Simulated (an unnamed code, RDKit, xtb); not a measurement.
# C5H10BFO: which of the isomers drawn lies lowest?, part 2 of 2

Which of a sample of isomers of C5H10BFO is the most stable in the gas at 298.15 K, and what are its properties? The sample is small against all isomers, and the most stable one of this formula need not be in it.

xtb, the unnamed code and PySCF; isolated molecules. The steps go on from the part before.

## (6) The relaxed candidates

```
label     spin  r2SCAN-D4/def2-SVP (kcal/mol)  r2SCAN-D4/def2-SVP, relaxed (kcal/mol)  time
c614b  singlet                            0.0                                     0.0  40 s
c519a  singlet                            5.0                                     5.0  30 s
c269b  singlet                           10.1                                    10.4  98 s
c478b  singlet                           17.9                                    18.1  16 s
```

c614b: Some bond lengths: C2–C3 1.541 Å, C3–C4 1.527 Å, C4–C5 1.528 Å, C2–B6 1.584 Å, C5–B6 1.594 Å, C4–F7 1.403 Å, C1–O8 1.414 Å, B6–O8 1.350 Å, C1–H9 1.101 Å, C1–H10 1.103 Å, C1–H11 1.102 Å, C2–H12 1.102 Å, C2–H13 1.106 Å, C3–H14 1.102 Å, C3–H15 1.105 Å, C4–H16 1.105 Å. Some angles: C2–C3–C4 105.1°, C3–C2–B6 103.1°, C3–C4–C5 106.3°, C3–C4–F7 107.8°, C5–C4–F7 107.1°, C4–C5–B6 101.7°, C2–B6–C5 108.3°, C2–B6–O8 122.9°, C5–B6–O8 128.7°, C1–O8–B6 123.7°.

c519a: Some bond lengths: C1–C2 1.517 Å, C2–C3 1.540 Å, C1–C5 1.520 Å, C4–C5 1.522 Å, C3–B6 1.581 Å, C1–F7 1.394 Å, C4–O8 1.424 Å, B6–O8 1.353 Å, C1–H9 1.110 Å, C2–H10 1.103 Å, C2–H11 1.105 Å, C3–H12 1.110 Å, C3–H13 1.101 Å, B6–H14 1.213 Å, C4–H15 1.100 Å, C4–H16 1.107 Å. Some angles: C1–C2–C3 113.7°, C2–C1–C5 116.0°, C2–C1–F7 108.0°, C5–C1–F7 107.4°, C2–C3–B6 114.6°, C1–C5–C4 115.2°, C5–C4–O8 114.0°, C3–B6–O8 123.3°, C4–O8–B6 124.2°, C1–C2–H10 107.0°.

c269b: Some bond lengths: C1–C2 1.521 Å, C2–C3 1.533 Å, C2–C5 1.548 Å, C4–C5 1.568 Å, C4–B6 1.564 Å, B6–F7 1.330 Å, C3–O8 1.410 Å, C4–O8 1.423 Å, C1–H9 1.102 Å, C1–H10 1.103 Å, C1–H11 1.101 Å, C2–H12 1.104 Å, C3–H13 1.101 Å, C3–H14 1.114 Å, C4–H15 1.112 Å, B6–H16 1.210 Å. Some angles: C1–C2–C3 114.6°, C1–C2–C5 114.5°, C3–C2–C5 102.0°, C2–C3–O8 104.9°, C2–C5–C4 103.5°, C5–C4–B6 108.5°, C5–C4–O8 105.7°, B6–C4–O8 112.2°, C4–B6–F7 118.1°, C3–O8–C4 105.9°.

c478b: Some bond lengths: C1–C2 1.519 Å, C2–C3 1.519 Å, C4–C5 1.340 Å, C4–B6 1.549 Å, C5–F7 1.335 Å, C2–O8 1.434 Å, B6–O8 1.354 Å, C1–H9 1.101 Å, C1–H10 1.102 Å, C1–H11 1.100 Å, C2–H12 1.107 Å, C3–H13 1.102 Å, C3–H14 1.101 Å, C3–H15 1.101 Å, B6–H16 1.214 Å, C4–H17 1.096 Å. Some angles: C1–C2–C3 112.9°, C1–C2–O8 108.1°, C3–C2–O8 108.2°, C4–C5–F7 122.9°, C5–C4–B6 124.7°, C4–B6–O8 117.4°, C2–O8–B6 122.7°, C1–C2–H12 109.6°, C3–C2–H12 109.5°, O8–C2–H12 108.2°.

## (7) Are they minima? Harmonic frequencies

The lowest few in one piece go on as finalists (c478b drops out). In this search the thermal terms come from GFN2-xTB at its own nearest minimum. The first, c614b:

The input, start.xyz:

```xyz
18
c614b
C      0.345585    -2.919541     1.414393
C     -1.406892     0.040520    -0.434662
C     -0.565102     1.082913    -1.195928
C      0.647330     0.313255    -1.713660
C      1.079109    -0.618591    -0.582773
B     -0.321616    -0.991314     0.081051
F      0.218691    -0.497248    -2.775904
O     -0.605405    -1.978704     0.957362
H      0.374598    -2.895753     2.515186
H      1.356013    -2.714037     1.024063
H      0.039334    -3.929718     1.098977
H     -2.060529     0.463529     0.344596
H     -2.072604    -0.497429    -1.135675
H     -1.090502     1.586202    -2.024045
H     -0.207777     1.871565    -0.509620
H      1.447925     0.960968    -2.114004
H      1.724230    -1.431698    -0.952069
H      1.674887    -0.047410     0.157139
```

Run with:

```sh
$ xtb start.xyz --gfn 2 --ohess tight
```

The program printed (excerpt; [...] marks lines left out):

```text
* xtb version 6.7.1
[...]
          :  # basis functions                  42          :
[...]
          :  # electrons                        46          :
[...]
          :  Hamiltonian                  GFN2-xTB          :
[...]
          :  net charge                          0          :
          :  unpaired electrons                  0          :
[...]
   *** convergence criteria satisfied after 11 iterations ***
[...]
   *** GEOMETRY OPTIMIZATION CONVERGED AFTER 14 ITERATIONS ***
[...]
   *** convergence criteria satisfied after 3 iterations ***
[...]
         ::                     SUMMARY                     ::
         :::::::::::::::::::::::::::::::::::::::::::::::::::::
         :: total energy             -25.878848132823 Eh    ::
         :: gradient norm              0.000197181122 Eh/a0 ::
         :: HOMO-LUMO gap              5.690339340052 eV    ::
         ::.................................................::
         :: SCC energy               -26.138150812949 Eh    ::
         :: -> isotropic ES            0.054623133807 Eh    ::
         :: -> anisotropic ES          0.003807340604 Eh    ::
         :: -> anisotropic XC          0.002061644016 Eh    ::
         :: -> dispersion             -0.010646468259 Eh    ::
         :: repulsion energy           0.259302680126 Eh    ::
         :: add. restraining           0.000000000000 Eh    ::
         :: total charge              -0.000000000000 e     ::
         :::::::::::::::::::::::::::::::::::::::::::::::::::::
[...]
        23        2.0000           -0.3940265             -10.7220 (HOMO)
        24                         -0.1849100              -5.0317 (LUMO)
[...]
molecular dipole:
                 x           y           z       tot (Debye)
 q only:        0.293      -0.203       1.088
   full:        0.508      -0.119       1.086       3.062
molecular quadrupole (traceless):
[...]
          | TOTAL ENERGY              -25.878848132827 Eh   |
          | TOTAL ENTHALPY            -25.722048975748 Eh   |
          | TOTAL FREE ENERGY         -25.765555042952 Eh   |
          | GRADIENT NORM               0.000197153687 Eh/α |
[...]
```

## (8) Thermal terms of the finalists

As xtb prints them, at 298.15 K, with its own treatment of low modes:

```
label                  SMILES     spin  lowest mode (cm⁻¹)  zero-point (kcal/mol)  G − E (kcal/mol)
c614b        COB1CC[C@H](F)C1  singlet                  51                   92.3              71.1
c519a         F[C@@H]1CCBOCC1  singlet                  86                   93.0              72.9
c269b  C[C@@H]1CO[C@@H](BF)C1  singlet                  29                   91.9              70.7
```

## (9) Last filter: a higher level

Single points at CCSD(T)/def2-SVP + MP2/def2-TZVPP - MP2/def2-SVP on the refined geometries decide the order.

c614b, CCSD(T)/def2-SVP:

The input, input.yaml:

```yaml
basis:
  gaussian: {orbitals: def2-SVP}
crystal:
  periodic: [false, false, false]
  atoms:
    - {symbol: C, position_ang: [0.345585, -2.919541, 1.414393]}
    - {symbol: C, position_ang: [-1.406892, 0.040520, -0.434662]}
    - {symbol: C, position_ang: [-0.565102, 1.082913, -1.195928]}
    - {symbol: C, position_ang: [0.647330, 0.313255, -1.713660]}
    - {symbol: C, position_ang: [1.079109, -0.618591, -0.582773]}
    - {symbol: B, position_ang: [-0.321616, -0.991314, 0.081051]}
    - {symbol: F, position_ang: [0.218691, -0.497248, -2.775904]}
    - {symbol: O, position_ang: [-0.605405, -1.978704, 0.957362]}
    - {symbol: H, position_ang: [0.374598, -2.895753, 2.515186]}
    - {symbol: H, position_ang: [1.356013, -2.714037, 1.024063]}
    - {symbol: H, position_ang: [0.039334, -3.929718, 1.098977]}
    - {symbol: H, position_ang: [-2.060529, 0.463529, 0.344596]}
    - {symbol: H, position_ang: [-2.072604, -0.497429, -1.135675]}
    - {symbol: H, position_ang: [-1.090502, 1.586202, -2.024045]}
    - {symbol: H, position_ang: [-0.207777, 1.871565, -0.509620]}
    - {symbol: H, position_ang: [1.447925, 0.960968, -2.114004]}
    - {symbol: H, position_ang: [1.724230, -1.431698, -0.952069]}
    - {symbol: H, position_ang: [1.674887, -0.047410, 0.157139]}
magnetization: {spin_polarized: false, initial_magnetization: 0}
correlation: {method: ccsd_t, frozen_orbitals: {O: 1, B: 1, H: 0, C: 1, F: 1}}
```

Run with:

```sh
$ dft run input.yaml --threads 4 --pin off --max-ram 7830MiB --events-out events.jsonl --progress --plain --runs-dir runs
```

The program printed (excerpt; [...] marks lines left out):

```text
Warning: RAYON_NUM_THREADS=4 ignored (pool sized by the plan → 4); use --threads N
Functional definition: HF
  name "HF"
[...]
1652 factors; integrals over basis functions are off by at most 1.3e-3 eV
[...]
mean field -10718.69597865 eV, -393.9048118224 hartree, gradient 1.7e-6 eV, S^2 0.000000; 0 other end points of the search recorded, 0 dependent functions left out
8 core orbitals not correlated: weight in the atoms' cores, before any rotation towards them, 1.000 or more for the frozen orbitals, at most 0.000 for the correlated occupied ones
reference -10718.69597865 eV, -393.9048118224 hartree; 23, 23 occupied and 131, 131 virtual orbitals, 1652 factors
second order -31.07951741 eV of doubles, -0.00000000 eV of singles
cycle   1  -32.13334872 eV  change    -1.1e0 eV  update   1.2e-1
[...]
cycle   9  -33.07601292 eV  change   -2.5e-5 eV  update   2.4e-5
perturbative correction -0.95057021 eV, -0.0349328110 hartree
Total energy: -10752.72256179 eV, -395.1552656885 hartree
```

Wall time 60 s (4 threads of Arm Neoverse V2, shared host); peak memory 1.9 GiB.

## (10) c614b at MP2/def2-TZVPP

The input, input.yaml:

```yaml
crystal:
  periodic: [false, false, false]
  atoms:
    - symbol: C
      position_ang: [0.345585, -2.919541, 1.414393]
    - symbol: C
      position_ang: [-1.406892, 0.040520, -0.434662]
    - symbol: C
      position_ang: [-0.565102, 1.082913, -1.195928]
    - symbol: C
      position_ang: [0.647330, 0.313255, -1.713660]
    - symbol: C
      position_ang: [1.079109, -0.618591, -0.582773]
    - symbol: B
      position_ang: [-0.321616, -0.991314, 0.081051]
    - symbol: F
      position_ang: [0.218691, -0.497248, -2.775904]
    - symbol: O
      position_ang: [-0.605405, -1.978704, 0.957362]
    - symbol: H
      position_ang: [0.374598, -2.895753, 2.515186]
    - symbol: H
      position_ang: [1.356013, -2.714037, 1.024063]
    - symbol: H
      position_ang: [0.039334, -3.929718, 1.098977]
    - symbol: H
      position_ang: [-2.060529, 0.463529, 0.344596]
    - symbol: H
      position_ang: [-2.072604, -0.497429, -1.135675]
    - symbol: H
      position_ang: [-1.090502, 1.586202, -2.024045]
    - symbol: H
      position_ang: [-0.207777, 1.871565, -0.509620]
    - symbol: H
      position_ang: [1.447925, 0.960968, -2.114004]
    - symbol: H
      position_ang: [1.724230, -1.431698, -0.952069]
    - symbol: H
      position_ang: [1.674887, -0.047410, 0.157139]
basis:
  gaussian:
    orbitals: def2-TZVPP
correlation:
  method: mp2
  frozen_orbitals: {O: 1, B: 1, H: 0, C: 1, F: 1}
```

Run with:

```sh
$ dft run input.yaml --threads 4 --pin off --max-ram 7830MiB --events-out events.jsonl --progress --plain --runs-dir runs
```

The program printed:

```text
Warning: RAYON_NUM_THREADS=4 ignored (pool sized by the plan → 4); use --threads N
[... 2 set-up lines as earlier in the session ...]
  exchange = exact_x
  correlation = 0
2328 factors; integrals over basis functions are off by at most 1.1e-3 eV
mean field evaluation 1: about -10724.8652 eV, gradient 4.8e1 eV
mean field evaluation 2: about -10725.2236 eV, gradient 4.8e1 eV
mean field evaluation 4: about -10730.9105 eV, gradient 5.6e0 eV
mean field evaluation 8: about -10731.0062 eV, gradient 3.7e-1 eV
mean field -10731.00678556 eV, -394.3572256317 hartree, gradient 5.0e-6 eV, S^2 0.000000; 0 other end points of the search recorded, 0 dependent functions left out
8 core orbitals not correlated: weight in the atoms' cores, before any rotation towards them, 1.000 or more for the frozen orbitals, at most 0.000 for the correlated occupied ones
reference -10731.00678556 eV, -394.3572256317 hartree; 23, 23 occupied and 357, 357 virtual orbitals, 2328 factors
second order -38.86261444 eV of doubles, -0.00000000 eV of singles
Total energy: -10769.86940000 eV, -395.7854003704 hartree
```

It took 11 s on 4 threads of Arm Neoverse V2, shared host; peak memory 1.6 GiB.

## (11) c519a at CCSD(T)/def2-SVP

The input, input.yaml:

```yaml
crystal:
  periodic: [false, false, false]
  atoms:
    - {symbol: C, position_ang: [-0.102518, -0.225401, 0.906961]}
    - {symbol: C, position_ang: [0.759772, -0.162266, -0.339114]}
    - {symbol: C, position_ang: [0.071162, -0.724984, -1.596844]}
    - {symbol: C, position_ang: [-2.425385, 0.142828, -0.125625]}
    - {symbol: C, position_ang: [-1.377473, 0.602120, 0.877362]}
    - {symbol: B, position_ang: [-1.081740, 0.186059, -2.179578]}
    - {symbol: F, position_ang: [0.661544, 0.223653, 1.983199]}
    - {symbol: O, position_ang: [-2.167435, 0.559018, -1.462715]}
    - {symbol: H, position_ang: [-0.364994, -1.283180, 1.115743]}
    - {symbol: H, position_ang: [1.684089, -0.723450, -0.120092]}
    - {symbol: H, position_ang: [1.065304, 0.888525, -0.493349]}
    - {symbol: H, position_ang: [-0.344639, -1.726604, -1.360138]}
    - {symbol: H, position_ang: [0.830357, -0.898282, -2.375649]}
    - {symbol: H, position_ang: [-1.063346, 0.621585, -3.311478]}
    - {symbol: H, position_ang: [-3.401916, 0.574165, 0.141108]}
    - {symbol: H, position_ang: [-2.534287, -0.958192, -0.093324]}
    - {symbol: H, position_ang: [-1.129421, 1.661780, 0.689999]}
    - {symbol: H, position_ang: [-1.817638, 0.552790, 1.887835]}
basis:
  gaussian: {orbitals: def2-SVP}
correlation: {method: ccsd_t, frozen_orbitals: {O: 1, B: 1, H: 0, C: 1, F: 1}}
```

Run with:

```sh
$ dft run input.yaml --threads 4 --pin off --max-ram 7830MiB --events-out events.jsonl --progress --plain --runs-dir runs
```

The program printed (excerpt; [...] marks lines left out):

```text
Warning: RAYON_NUM_THREADS=4 ignored (pool sized by the plan → 4); use --threads N
[... 2 set-up lines as earlier in the session ...]
[...]
1651 factors; integrals over basis functions are off by at most 1.3e-3 eV
[...]
mean field -10718.46583995 eV, -393.8963543810 hartree, gradient 1.2e-6 eV, S^2 0.000000; 0 other end points of the search recorded, 0 dependent functions left out
8 core orbitals not correlated: weight in the atoms' cores, before any rotation towards them, 1.000 or more for the frozen orbitals, at most 0.000 for the correlated occupied ones
reference -10718.46583995 eV, -393.8963543810 hartree; 23, 23 occupied and 131, 131 virtual orbitals, 1651 factors
second order -31.11125052 eV of doubles, -0.00000000 eV of singles
cycle   1  -32.16302999 eV  change    -1.1e0 eV  update   1.2e-1
[...]
cycle   9  -33.12138406 eV  change   -2.0e-5 eV  update   3.2e-5
perturbative correction -0.96059083 eV, -0.0353010619 hartree
Total energy: -10752.54781483 eV, -395.1488438564 hartree
```

Wall time 60 s (4 threads of Arm Neoverse V2, shared host); peak memory 2 GiB.

## (12) Putting it together

Energies in kcal/mol from c614b; G adds the thermal terms to the CCSD(T)/def2-SVP + MP2/def2-TZVPP - MP2/def2-SVP energy. The columns left of the relaxed level are at the tight-binding geometries.

```
label                  SMILES     spin  GFN2-xTB  HF/STO-3G  r2SCAN-D4/def2-SVP  r2SCAN-D4/def2-SVP, relaxed  HF/def2-SVP  MP2/def2-SVP  CCSD(T)/def2-SVP + MP2/def2-TZVPP - MP2/def2-SVP    G  share at equilibrium     T1
c614b        COB1CC[C@H](F)C1  singlet       0.0        0.0                 0.0                          0.0          0.0           0.0                                               0.0  0.0               100.0 %  0.012
c519a         F[C@@H]1CCBOCC1  singlet      -7.4        4.9                 5.0                          5.0          5.3           4.6                                               4.8  6.6               < 0.1 %  0.012
c269b  C[C@@H]1CO[C@@H](BF)C1  singlet      -3.3        5.3                10.1                         10.4          9.0           7.6                                               7.3  6.9               < 0.1 %  0.011
```

Lowest found: c614b, `COB1CC[C@H](F)C1`, a singlet. Some bond lengths: C2–C3 1.541 Å, C3–C4 1.527 Å, C4–C5 1.528 Å, C2–B6 1.584 Å, C5–B6 1.594 Å, C4–F7 1.403 Å, C1–O8 1.414 Å, B6–O8 1.350 Å, C1–H9 1.101 Å, C1–H10 1.103 Å, C1–H11 1.102 Å, C2–H12 1.102 Å, C2–H13 1.106 Å, C3–H14 1.102 Å, C3–H15 1.105 Å, C4–H16 1.105 Å. Some angles: C2–C3–C4 105.1°, C3–C2–B6 103.1°, C3–C4–C5 106.3°, C3–C4–F7 107.8°, C5–C4–F7 107.1°, C4–C5–B6 101.7°, C2–B6–C5 108.3°, C2–B6–O8 122.9°, C5–B6–O8 128.7°, C1–O8–B6 123.7°.

```xyz
18

C     0.3456   -2.9195    1.4144
C    -1.4069    0.0405   -0.4347
C    -0.5651    1.0829   -1.1959
C     0.6473    0.3133   -1.7137
C     1.0791   -0.6186   -0.5828
B    -0.3216   -0.9913    0.0811
F     0.2187   -0.4972   -2.7759
O    -0.6054   -1.9787    0.9574
H     0.3746   -2.8958    2.5152
H     1.3560   -2.7140    1.0241
H     0.0393   -3.9297    1.0990
H    -2.0605    0.4635    0.3446
H    -2.0726   -0.4974   -1.1357
H    -1.0905    1.5862   -2.0240
H    -0.2078    1.8716   -0.5096
H     1.4479    0.9610   -2.1140
H     1.7242   -1.4317   -0.9521
H     1.6749   -0.0474    0.1571
```

## (13) Outcome

This closing draws on all 2 parts.

| quantity | value |
| --- | --- |
| lowest structure found | COB1CC[C@H](F)C1, singlet |
| next finalist | F[C@@H]1CCBOCC1, singlet, 6.6 kcal/mol higher in G |
| share at equilibrium, among the finalists | 100.0 % |
| funnel | 38 starts, 37 minima at GFN2-xTB, 14 screening runs, 4 relaxed, 3 ranked |

In words: The search ends on `COB1CC[C@H](F)C1`. Among the finalists first place is clear (6.6 kcal/mol); structures outside the list aren't covered. HF/STO-3G, r2SCAN-D4/def2-SVP, r2SCAN-D4/def2-SVP, relaxed, HF/def2-SVP and MP2/def2-SVP already put its bonding pattern lowest among the structures in one piece; GFN2-xTB favours the singlet F[C@@H]1CCBOCC1. 7 minima inside the window were never screened. The search is not exhaustive (a finite list of starts, one conformer a finalist), so a lower isomer can't be ruled out. Only 13 drawn patterns were tried, so whole families of isomers are missing, and the result ranks this sample alone.
